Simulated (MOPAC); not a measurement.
Settings test, MOPAC on InP

Simulated with MOPAC 23.2.5. This is a test of settings. The cell was built from a prototype and was relaxed with r2SCAN in plane waves (unnamed code). Not every such cell is a known phase. All runs are without spin polarisation.

The symmetry is P6_3mc (No. 186, hexagonal); conventional cell a = 4.170 Å, c = 6.845 Å, 25.77 Å³ an atom. In has 4 P at 2.56 Å; P has 4 In at 2.56 Å.

The base run uses PM7 on a cluster of 72 atoms.

```
PM7 1SCF GRADIENTS AUX(PRECISION=6) THREADS=1
crystal as a cluster of 3x3x2 conventional cells

In -0.000000 1 2.407700 1 0.001695 1
In 2.085129 1 1.203850 1 3.424134 1
P -0.000000 1 2.407700 1 2.565135 1
P 2.085129 1 1.203850 1 5.987575 1
In -0.000000 1 2.407700 1 6.846574 1
In 2.085129 1 1.203850 1 10.269014 1
P -0.000000 1 2.407700 1 9.410015 1
P 2.085129 1 1.203850 1 12.832455 1
In -2.085129 1 6.019250 1 0.001695 1
In -0.000000 1 4.815400 1 3.424134 1
P -2.085129 1 6.019250 1 2.565135 1
P -0.000000 1 4.815400 1 5.987575 1
In -2.085129 1 6.019250 1 6.846574 1
In -0.000000 1 4.815400 1 10.269014 1
P -2.085129 1 6.019250 1 9.410015 1
P -0.000000 1 4.815400 1 12.832455 1
In -4.170259 1 9.630800 1 0.001695 1
In -2.085129 1 8.426950 1 3.424134 1
P -4.170259 1 9.630800 1 2.565135 1
P -2.085129 1 8.426950 1 5.987575 1
In -4.170259 1 9.630800 1 6.846574 1
In -2.085129 1 8.426950 1 10.269014 1
[... 36 lines left out ...]
P 6.255388 1 6.019250 1 2.565135 1
P 8.340517 1 4.815400 1 5.987575 1
In 6.255388 1 6.019250 1 6.846574 1
In 8.340517 1 4.815400 1 10.269014 1
P 6.255388 1 6.019250 1 9.410015 1
P 8.340517 1 4.815400 1 12.832455 1
In 4.170259 1 9.630800 1 0.001695 1
In 6.255388 1 8.426950 1 3.424134 1
P 4.170259 1 9.630800 1 2.565135 1
P 6.255388 1 8.426950 1 5.987575 1
In 4.170259 1 9.630800 1 6.846574 1
In 6.255388 1 8.426950 1 10.269014 1
P 4.170259 1 9.630800 1 9.410015 1
P 6.255388 1 8.426950 1 12.832455 1
Tv 12.510776 1 0.000000 1 0.000000 1
Tv -6.255388 1 10.834650 1 0.000000 1
Tv 0.000000 1 0.000000 1 13.689759 1
```

Command: `mopac run.mop`. It took 5.5 s on 1 thread of Arm Neoverse V2, with other jobs on the host, peak memory 0.061 GiB.

It converged with a gap of 6.60 eV. MOPAC's gap is a Hartree-Fock orbital gap, usually far wider than a measured one, and its energy is the heat of formation.

Each further run moved one setting: method (Hamiltonian); cluster (size of the cluster in conventional cells). Changes are from the base run, which isn't itself converged in every setting; energies of another Hamiltonian, functional, basis or charge aren't compared.

```json
{"setting": "method = PM6-ORG", "how it ended": "refused", "gap change (eV)": "–", "energy change (meV/atom)": "–", "time (s)": "0.04"}
{"setting": "method = MNDO", "how it ended": "converged", "gap change (eV)": "-2.87", "energy change (meV/atom)": "–", "time (s)": "2.7"}
{"setting": "method = PM3", "how it ended": "converged", "gap change (eV)": "-0.62", "energy change (meV/atom)": "–", "time (s)": "4.6"}
{"setting": "method = PM6-D3H4", "how it ended": "converged", "gap change (eV)": "1.93", "energy change (meV/atom)": "–", "time (s)": "6.9"}
{"setting": "method = PM8 (poor on purpose)", "how it ended": "refused", "gap change (eV)": "–", "energy change (meV/atom)": "–", "time (s)": "0.04"}
{"setting": "cluster = 1x1x1 (poor on purpose)", "how it ended": "refused", "gap change (eV)": "–", "energy change (meV/atom)": "–", "time (s)": "0.04"}
```

With method = PM6-ORG nothing was computed: the Hamiltonian has no parameters for an element here. With method = PM8 nothing was computed: the Hamiltonian has no parameters for an element here. With cluster = 1x1x1 nothing was computed: the program stopped at its input check.

The end of the log, shortened, for method = PM6-ORG:

```
    T2 =    -6.2553880     10.8346500      0.0000000
    T3 =     0.0000000      0.0000000     13.6897590
          CARTESIAN COORDINATES
    NO.       ATOM           X           Y           Z
          DATA ARE NOT AVAILABLE FOR ELEMENT NO. 49
          Parameters for some elements are missing
           Empirical Formula: In36 P36  =    72 atoms
 *     Error and normal termination messages reported in this calculation     *
 * Parameters for some elements are missing                                   *
 * JOB ENDED NORMALLY                                                         *
 TOTAL JOB TIME:             0.00 SECONDS
 == MOPAC DONE ==
```

No spin-orbit coupling is included; it can move band edges with weight on the heavy atoms by tenths of an eV.
